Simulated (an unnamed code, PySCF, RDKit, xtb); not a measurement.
# C2HBGe: a search for the lowest isomer, part 2 of 2

Only the formula C2HBGe is given. Aim: find the structure of lowest free energy at 298.15 K, then its properties.

xtb, the unnamed code and PySCF; isolated molecules. Earlier steps stand in the parts before.

### 11 Putting it together

Energies in kcal/mol from c756a; G adds the thermal terms to the CCSD(T)/def2-TZVPP energy. The columns left of the relaxed level are at the tight-binding geometries.

| label | SMILES | spin | HF/STO-3G | r2SCAN-D4/def2-SVP | B3LYP-D3(BJ)/def2-SVP | HF/def2-TZVPP | MP2/def2-TZVPP | CCSD(T)/def2-TZVPP | G | share at equilibrium | T1 |
| --- | --- | --- | --- | --- | --- | --- | --- | --- | --- | --- | --- |
| c756a | [BH]1[C]2[Ge][C]12 ‡ | singlet | 0.0 | 0.0 | 0.0 | 0.0 | 0.0 | 0.0 | 0.0 | 99.9 % | 0.014 |
| c170 | [BH]1[C]2[C][Ge]12 ‡ | singlet | 7.2 | 9.2 | 6.9 | 5.3 | 8.2 | 5.3 | 4.2 | 0.1 % | 0.015 |
| c475a | C#C[B]=[Ge] | triplet | 6.0 | 7.3 | 5.6 | -4.8 | 26.4 | 12.1 | 12.5 | < 0.1 % | 0.034 |
| c243a | B=C=[C]=[Ge] | triplet | 9.7 | 3.8 | 2.8 | 4.6 | 25.4 | 16.4 | 16.0 | < 0.1 % | 0.033 |

‡ marks the bonded skeleton alone, with all bonds drawn single: no Lewis structure was assigned that passes a check against the bond lengths.

Lowest found: c756a, `[BH]1[C]2[Ge][C]12` ‡, a singlet of point group C2v. Bond lengths: C1–C2 1.455 Å, C1–B3 1.484 Å, C2–B3 1.484 Å, C1–Ge4 1.937 Å, C2–Ge4 1.937 Å, B3–H5 1.192 Å. Angles: C1–C2–B3 60.6°, C1–C2–Ge4 67.9°, B3–C2–Ge4 128.6°, C2–C1–B3 60.6°, C2–C1–Ge4 67.9°, B3–C1–Ge4 128.6°, C1–B3–C2 58.7°, C1–Ge4–C2 44.1°, C1–B3–H5 150.6°, C2–B3–H5 150.6°.

```xyz
5

C    -1.5822    0.3665   -0.3589
C    -2.6763    1.1395   -0.9279
B    -2.9799   -0.0870   -0.1487
Ge   -0.9488    1.9187   -1.3297
H    -3.7634   -0.8605    0.3069
```

‡ marks the bonded skeleton alone, with all bonds drawn single: no Lewis structure was assigned that passes a check against the bond lengths.

### 12 Density, orbitals and dipole (PBE0/def2-TZVPD)

Input file input.yaml:

```yaml
crystal:
  periodic: [false, false, false]
  atoms:
    - {symbol: C, position_ang: [-1.582166, 0.366517, -0.358883]}
    - {symbol: C, position_ang: [-2.676320, 1.139544, -0.927859]}
    - {symbol: B, position_ang: [-2.979947, -0.086964, -0.148674]}
    - {symbol: Ge, position_ang: [-0.948798, 1.918660, -1.329728]}
    - {symbol: H, position_ang: [-3.763398, -0.860527, 0.306905]}
basis:
  gaussian:
    orbitals: def2-TZVPD
hamiltonian:
  xc: {name: PBE0}
output:
  forces: true
  orbitals: {seedname: orbitals}
```

Command:

```sh
$ dft run input.yaml --threads 1 --pin off --max-ram 2610MiB --events-out events.jsonl --progress --plain --runs-dir runs
```

Output (excerpt; [...] marks lines left out):

```text
Warning: RAYON_NUM_THREADS=1 ignored (pool sized by the plan → 1); use --threads N
Functional definition: PBE0
  name "PBE0"
[...]
990 factors; their error is unknown
[...]
mean field -59271.27144752 eV, -2178.1790501855 hartree, gradient 4.0e-5 eV, S^2 0.000000; 0 other end points of the search recorded, 0 dependent functions left out
[...]
reference -59271.27147901 eV, -2178.1790513428 hartree; 25, 25 occupied and 149, 149 virtual orbitals, 990 factors
Total energy: -59271.27147901 eV, -2178.1790513428 hartree
Atom 0 at    -1.582166     0.366517    -0.358883 Å, force    -0.073438     0.034601    -0.026858 eV/Å
Atom 1 at    -2.676320     1.139544    -0.927859 Å, force     0.052983    -0.054794     0.038933 eV/Å
Atom 2 at    -2.979947    -0.086964    -0.148674 Å, force     0.201286     0.198837    -0.117172 eV/Å
Atom 3 at    -0.948798     1.918660    -1.329728 Å, force    -0.350905    -0.346533     0.203984 eV/Å
Atom 4 at    -3.763398    -0.860527     0.306905 Å, force     0.170074     0.167889    -0.098887 eV/Å
Dipole moment:     0.213101     0.210426    -0.123898 e Å
```

Run time: 15 s. Hardware: 1 thread of AMD EPYC (Zen 3), shared host.

### 13 Frequencies after a tight-binding relaxation (GFN2-xTB)

Input file start.xyz:

```xyz
5
c756a
C     -1.582166     0.366517    -0.358883
C     -2.676320     1.139544    -0.927859
B     -2.979947    -0.086964    -0.148674
Ge    -0.948798     1.918660    -1.329728
H     -3.763398    -0.860527     0.306905
```

Command:

```sh
$ xtb start.xyz --gfn 2 --ohess tight
```

Output (excerpt; [...] marks lines left out):

```text
* xtb version 6.7.1
[...]
          :  # basis functions                  23          :
[...]
          :  # electrons                        16          :
[...]
          :  Hamiltonian                  GFN2-xTB          :
[...]
          :  net charge                          0          :
          :  unpaired electrons                  0          :
[...]
   *** convergence criteria satisfied after 17 iterations ***
[...]
   *** GEOMETRY OPTIMIZATION CONVERGED AFTER 6 ITERATIONS ***
[...]
   *** convergence criteria satisfied after 3 iterations ***
[...]
         ::                     SUMMARY                     ::
         :::::::::::::::::::::::::::::::::::::::::::::::::::::
         :: total energy              -7.799201981918 Eh    ::
         :: gradient norm              0.000067312987 Eh/a0 ::
         :: HOMO-LUMO gap              2.274249107954 eV    ::
         ::.................................................::
         :: SCC energy                -7.891731072075 Eh    ::
         :: -> isotropic ES            0.013592394396 Eh    ::
         :: -> anisotropic ES          0.003256392413 Eh    ::
         :: -> anisotropic XC          0.003263136003 Eh    ::
         :: -> dispersion             -0.002840923065 Eh    ::
         :: repulsion energy           0.092529090157 Eh    ::
         :: add. restraining           0.000000000000 Eh    ::
         :: total charge              -0.000000000000 e     ::
         :::::::::::::::::::::::::::::::::::::::::::::::::::::
[...]
         8        2.0000           -0.3415526              -9.2941 (HOMO)
         9                         -0.2579754              -7.0199 (LUMO)
[...]
     #   Z          covCN         q      C6AA      α(0)
     1   6 C        2.775    -0.201    33.304     9.452
     2   6 C        2.775    -0.201    33.304     9.452
     3   5 B        2.761     0.239    17.765     7.051
     4  32 Ge       1.790     0.245   250.408    33.070
     5   1 H        0.944    -0.081     4.948     3.478
[...]
          | TOTAL ENERGY               -7.799201981899 Eh   |
          | TOTAL ENTHALPY             -7.774181011522 Eh   |
          | TOTAL FREE ENERGY          -7.806090519358 Eh   |
          | GRADIENT NORM               0.000067231191 Eh/α |
[...]
```

### 14 Electronic excitations (TD-PBE0/def2-SVPD)

An in-house driver calls PySCF's response routines at TD-PBE0/def2-SVPD; it has no typed input.

Output:

```text
coarse grid: 25432 points
cycle   1  E = -2177.7522580625  dE = -3.754e-02  |g| = 4.861e-01  |ddm| = 3.566e+00
cycle   2  E = -2177.6048150799  dE =  1.474e-01  |g| = 8.512e-01  |ddm| = 1.866e+00
cycle   3  E = -2177.8104775016  dE = -2.057e-01  |g| = 7.168e-02  |ddm| = 1.229e+00
cycle   4  E = -2177.8118752441  dE = -1.398e-03  |g| = 2.768e-02  |ddm| = 1.523e-01
cycle   5  E = -2177.8120848124  dE = -2.096e-04  |g| = 2.366e-03  |ddm| = 4.115e-02
cycle   6  E = -2177.8120861607  dE = -1.348e-06  |g| = 1.003e-03  |ddm| = 5.820e-03
final grid: 52040 points
cycle   7  E = -2177.8120951158  dE =  1.943e-07  |g| = 1.320e-03  |ddm| = 3.989e-03
cycle   8  E = -2177.8120947158  dE =  4.000e-07  |g| = 1.758e-03  |ddm| = 4.973e-03
cycle   9  E = -2177.8120956260  dE = -9.101e-07  |g| = 8.142e-05  |ddm| = 2.880e-03
cycle  10  E = -2177.8120956280  dE = -2.068e-09  |g| = 8.995e-06  |ddm| = 1.225e-04
cycle  11  E = -2177.8120956281  dE = -2.092e-11  |g| = 4.563e-06  |ddm| = 2.213e-05
converged SCF energy = -2177.8120956281

Static polarisability (au): isotropic 59.346, principal 42.476 51.464 84.096

Singlet excitations
state   eV       nm        f      main configurations
  1   2.7512    450.7   0.00096   H->L 0.99
  2   3.0165    411.0   0.00000   H-1->L 0.99
  3   4.7635    260.3   0.00000   H->L+1 0.98
  4   4.8768    254.2   0.01858   H-1->L+1 0.52, H-2->L 0.47
  5   5.0642    244.8   0.04018   H-2->L 0.51, H-1->L+1 0.47
  6   5.4669    226.8   0.00504   H->L+2 0.95
  7   5.4748    226.5   0.00014   H-3->L 0.66, H-1->L+2 0.34
  8   6.2054    199.8   0.00249   H->L+3 0.98

Triplet excitations (Tamm-Dancoff, eV): 2.5491 2.6306 3.5529
```

The roots found:

```
excited state  energy (eV)  strength
            1        2.751    0.0010
            2        3.017    0.0000
            3        4.763    0.0000
            4        4.877    0.0186
            5        5.064    0.0402
            6        5.467    0.0050
            7        5.475    0.0001
            8        6.205    0.0025
```

### 15 NMR shieldings (GIAO PBE0/pcSseg-1)

An in-house driver calls PySCF's response routines at GIAO PBE0/pcSseg-1; it has no typed input.

Output:

```text
coarse grid: 25432 points
cycle   1  E = -2177.8194327364  dE = -7.385e-02  |g| = 8.955e-01  |ddm| = 2.345e+00
cycle   2  E = -2177.6107190198  dE =  2.087e-01  |g| = 1.212e+00  |ddm| = 1.565e+00
cycle   3  E = -2177.8919951573  dE = -2.813e-01  |g| = 2.105e-01  |ddm| = 1.192e+00
cycle   4  E = -2177.9073408669  dE = -1.535e-02  |g| = 5.516e-02  |ddm| = 3.011e-01
cycle   5  E = -2177.9081513751  dE = -8.105e-04  |g| = 6.433e-03  |ddm| = 4.777e-02
cycle   6  E = -2177.9081562452  dE = -4.870e-06  |g| = 1.034e-03  |ddm| = 6.594e-03
final grid: 52040 points
cycle   7  E = -2177.9081744378  dE =  1.641e-07  |g| = 1.357e-03  |ddm| = 2.385e-03
cycle   8  E = -2177.9081740157  dE =  4.221e-07  |g| = 1.891e-03  |ddm| = 2.950e-03
cycle   9  E = -2177.9081749267  dE = -9.111e-07  |g| = 1.150e-04  |ddm| = 1.722e-03
cycle  10  E = -2177.9081749302  dE = -3.489e-09  |g| = 1.746e-05  |ddm| = 1.207e-04
cycle  11  E = -2177.9081749303  dE = -8.458e-11  |g| = 9.801e-06  |ddm| = 2.689e-05
converged SCF energy = -2177.9081749303

GIAO shielding tensors (ppm)
atom      isotropic    diamagn.    paramagn.     s11        s22        s33       span
  0 C      -91.924     251.704    -343.629   -311.453   -216.693    252.373    563.825
  1 C      -91.925     271.179    -363.104   -311.452   -216.699    252.377    563.828
  2 B       22.751     202.964    -180.212    -51.929     38.715     81.468    133.397
  3 Ge     788.601    2757.398   -1968.796     69.012    296.149   2000.643   1931.630
  4 H       21.674      29.380      -7.706     14.247     24.514     26.260     12.013
```

Isotropic shieldings (absolute, not shifts):

```csv
atoms,shielding (ppm)
C1,-91.9
C2,-91.9
B3,22.8
Ge4,788.6
H5,21.67
```

### 16 The cation at the same geometry (PBE0/def2-TZVPD)

input.yaml: that of step 12 with these lines changed.

```diff
@@ -11,6 +11,7 @@
     orbitals: def2-TZVPD
+total_charge: 1
+magnetization:
+  spin_polarized: true
+  initial_magnetization: 1
 hamiltonian:
   xc: {name: PBE0}
-output:
-  forces: true
-  orbitals: {seedname: orbitals}
```

Command:

```sh
$ dft run input.yaml --threads 1 --pin off --max-ram 2610MiB --events-out events.jsonl --progress --plain --runs-dir runs
```

Output:

```text
Warning: RAYON_NUM_THREADS=1 ignored (pool sized by the plan → 1); use --threads N
[... 2 set-up lines as earlier in the session ...]
  parameter a = 0.25
  parameter kappa = 0.804
  parameter beta = 0.06672455060314922
  exchange = (1 - a)*pbe_x(kappa = kappa, mu = beta*pi^2/3) + a*exact_x
  correlation = pbe_c(beta = beta)
990 factors; their error is unknown
mean field evaluation 1: about -59239.6992 eV, gradient 5.9e1 eV
mean field evaluation 2: about -59117.6298 eV, gradient 1.4e2 eV
mean field evaluation 4: about -59260.6559 eV, gradient 1.3e1 eV
mean field evaluation 8: about -59261.7640 eV, gradient 2.3e-1 eV
mean field evaluation 16: about -59261.9987 eV, gradient 8.1e-4 eV
mean field evaluation 32: about -59261.8438 eV, gradient 6.9e-1 eV
mean field -59261.99871340 eV, -2177.8382834920 hartree, gradient 2.1e-5 eV, S^2 0.765848; 2 other end points of the search recorded, 0 dependent functions left out
reference -59261.99874115 eV, -2177.8382845119 hartree; 25, 24 occupied and 149, 150 virtual orbitals, 990 factors
Total energy: -59261.99874115 eV, -2177.8382845119 hartree
```

Run time: 37 s. Hardware: 1 thread of AMD EPYC (Zen 3), shared host; peak memory 0.44 GiB.

Difference from the parent: 9.27 eV.

### 17 The anion at the same geometry (PBE0/def2-TZVPD)

Input file input.yaml:

```yaml
crystal:
  periodic: [false, false, false]
  atoms:
    - symbol: C
      position_ang: [-1.582166, 0.366517, -0.358883]
    - symbol: C
      position_ang: [-2.676320, 1.139544, -0.927859]
    - symbol: B
      position_ang: [-2.979947, -0.086964, -0.148674]
    - symbol: Ge
      position_ang: [-0.948798, 1.918660, -1.329728]
    - symbol: H
      position_ang: [-3.763398, -0.860527, 0.306905]
basis:
  gaussian: {orbitals: def2-TZVPD}
hamiltonian: {xc: pbe0}
scf: {lower_state_search: off}
total_charge: -1
magnetization: {spin_polarized: true, initial_magnetization: 1}
```

Command:

```sh
$ dft run input.yaml --threads 1 --pin off --max-ram 2610MiB --events-out events.jsonl --progress --plain --runs-dir runs
```

Output (excerpt; [...] marks lines left out):

```text
Warning: RAYON_NUM_THREADS=1 ignored (pool sized by the plan → 1); use --threads N
[... 2 set-up lines as earlier in the session ...]
[...]
990 factors; their error is unknown
[...]
mean field -59272.45616031 eV, -2178.2225875776 hartree, gradient 2.4e-6 eV, S^2 0.758639; 0 other end points of the search recorded, 0 dependent functions left out
reference -59272.45619148 eV, -2178.2225887232 hartree; 26, 25 occupied and 148, 149 virtual orbitals, 990 factors
Total energy: -59272.45619148 eV, -2178.2225887232 hartree
Checks for a lower state left out: stability, starts, cluster_reference, orbital_swaps, neighbouring_geometries, increment
```

It took 17 s on 1 thread of AMD EPYC (Zen 3), shared host; peak memory 0.42 GiB.

Parent less the species with the added electron: 1.18 eV.

### 18 The triplet at the same geometry (PBE0/def2-TZVPD)

Input file input.yaml:

```yaml
basis:
  gaussian: {orbitals: def2-TZVPD}
crystal:
  periodic: [false, false, false]
  atoms:
    - {symbol: C, position_ang: [-1.582166, 0.366517, -0.358883]}
    - {symbol: C, position_ang: [-2.676320, 1.139544, -0.927859]}
    - {symbol: B, position_ang: [-2.979947, -0.086964, -0.148674]}
    - {symbol: Ge, position_ang: [-0.948798, 1.918660, -1.329728]}
    - {symbol: H, position_ang: [-3.763398, -0.860527, 0.306905]}
magnetization: {spin_polarized: true, initial_magnetization: 2}
hamiltonian: {xc: pbe0}
```

Command:

```sh
$ dft run input.yaml --threads 1 --pin off --max-ram 2610MiB --events-out events.jsonl --progress --plain --runs-dir runs
```

Output (excerpt; [...] marks lines left out):

```text
Warning: RAYON_NUM_THREADS=1 ignored (pool sized by the plan → 1); use --threads N
[... 7 set-up lines as earlier in the session ...]
990 factors; their error is unknown
mean field evaluation 1: about -59246.0596 eV, gradient 5.8e1 eV
mean field evaluation 2: about -59080.4678 eV, gradient 1.5e2 eV
mean field evaluation 4: about -59266.8091 eV, gradient 1.5e1 eV
mean field evaluation 8: about -59268.4715 eV, gradient 1.9e-1 eV
mean field evaluation 16: about -59268.7081 eV, gradient 2.5e-3 eV
mean field evaluation 32: about -59268.7081 eV, gradient 5.1e-5 eV
mean field -59268.70812891 eV, -2178.0848499643 hartree, gradient 1.0e-6 eV, S^2 2.015007; 4 other end points of the search recorded, 0 dependent functions left out
reference -59268.70816046 eV, -2178.0848511235 hartree; 26, 24 occupied and 148, 150 virtual orbitals, 990 factors
Total energy: -59268.70816046 eV, -2178.0848511235 hartree
```

Run time: 1.7 min. Hardware: 1 thread of AMD EPYC (Zen 3), shared host; peak memory 0.65 GiB.

It lies 2.56 eV above the singlet.

### 19 Stability of the closed-shell solution (PBE0/def2-SVP)

Input file calc.py:

```python
from pyscf import gto, dft

mol = gto.Mole()
mol.atom = [
    ('C', (-1.582166, 0.366517, -0.358883)),
    ('C', (-2.676320, 1.139544, -0.927859)),
    ('B', (-2.979947, -0.086964, -0.148674)),
    ('Ge', (-0.948798, 1.918660, -1.329728)),
    ('H', (-3.763398, -0.860527, 0.306905)),
]
mol.verbose = 3
mol.basis = 'def2-svp'
mol.max_memory = 1860
mol.spin = 0
mol.build()

mf = dft.RKS(mol, xc='pbe0')
mf = mf.density_fit(auxbasis='def2-universal-jkfit')
mf.grids.level = 3
mf.max_cycle = 100
mf.kernel()
if not mf.converged:
    mf = mf.newton().run(mf.mo_coeff, mf.mo_occ)

etot = mf.e_tot
print(f'total energy: {etot:.8f} hartree')
mo_i, mo_e, stable_i, stable_e = mf.stability(internal=True, external=True, return_status=True)
print('stable: internal', stable_i, 'external', stable_e)
```

Command:

```sh
$ OMP_NUM_THREADS=1 python calc.py
```

Output:

```text
converged SCF energy = -2177.80652733458
total energy: -2177.80652733 hartree
<class 'pyscf.df.df_jk.DFRKS'> wavefunction is stable in the internal stability analysis
<class 'pyscf.df.df_jk.DFRKS'> wavefunction is stable in the real -> complex stability analysis
<class 'pyscf.df.df_jk.DFRKS'> wavefunction is stable in the RHF/RKS -> UHF/UKS stability analysis
stable: internal True external True
```

### 20 Summary of results

What follows sums up all 2 parts.

```
                                                        quantity                                                                     value
                                          lowest structure found                                        [BH]1[C]2[Ge][C]12 ‡, singlet, C2v
                                                   next finalist                   [BH]1[C]2[C][Ge]12 ‡, singlet, 4.2 kcal/mol higher in G
                       share at equilibrium, among the finalists                                                                    99.9 %
                                                          funnel  42 starts, 30 minima at GFN2-xTB, 16 screening runs, 6 relaxed, 4 ranked
harmonic wavenumbers, lowest and highest (B3LYP-D3(BJ)/def2-SVP)                                                         236 and 2737 cm⁻¹
                             rotational constants, same geometry                                                1.325, 0.1214, 0.1112 cm⁻¹
                                 dipole moment (PBE0/def2-TZVPD)                                                                    1.56 D
                                   HOMO energy (PBE0/def2-TZVPD)                                                                  -7.28 eV
                                   LUMO energy (PBE0/def2-TZVPD)                                                                  -3.01 eV
                                 HOMO–LUMO gap (PBE0/def2-TZVPD)                                                                   4.27 eV
                           lowest excitation (TD-PBE0/def2-SVPD)                                                       2.75 eV (f = 0.001)
             lowest triplet excitation, same level, Tamm-Dancoff                                                                   2.55 eV
                                      vertical ionisation energy                                                                   9.27 eV
                                      vertical electron affinity                                                                   1.18 eV
                                   vertical triplet less singlet                                                                  +2.56 eV
```

**Reading.** The search ends on `[BH]1[C]2[Ge][C]12` ‡. The margin of 4.2 kcal/mol over the next finalist is beyond the usual error of the last level; it says nothing of structures that weren't ranked. HF/STO-3G, r2SCAN-D4/def2-SVP, B3LYP-D3(BJ)/def2-SVP and MP2/def2-TZVPP already put its bonding pattern lowest among the structures in one piece; HF/def2-TZVPP favours the triplet C#C[B]=[Ge]. Lowest found is not proven lowest: the search is finite, and each finalist counts with one conformer. The lowest isomer need not be the one that is made and kept in a bottle, which depends on barriers.

‡ marks the bonded skeleton alone, with all bonds drawn single: no Lewis structure was assigned that passes a check against the bond lengths.
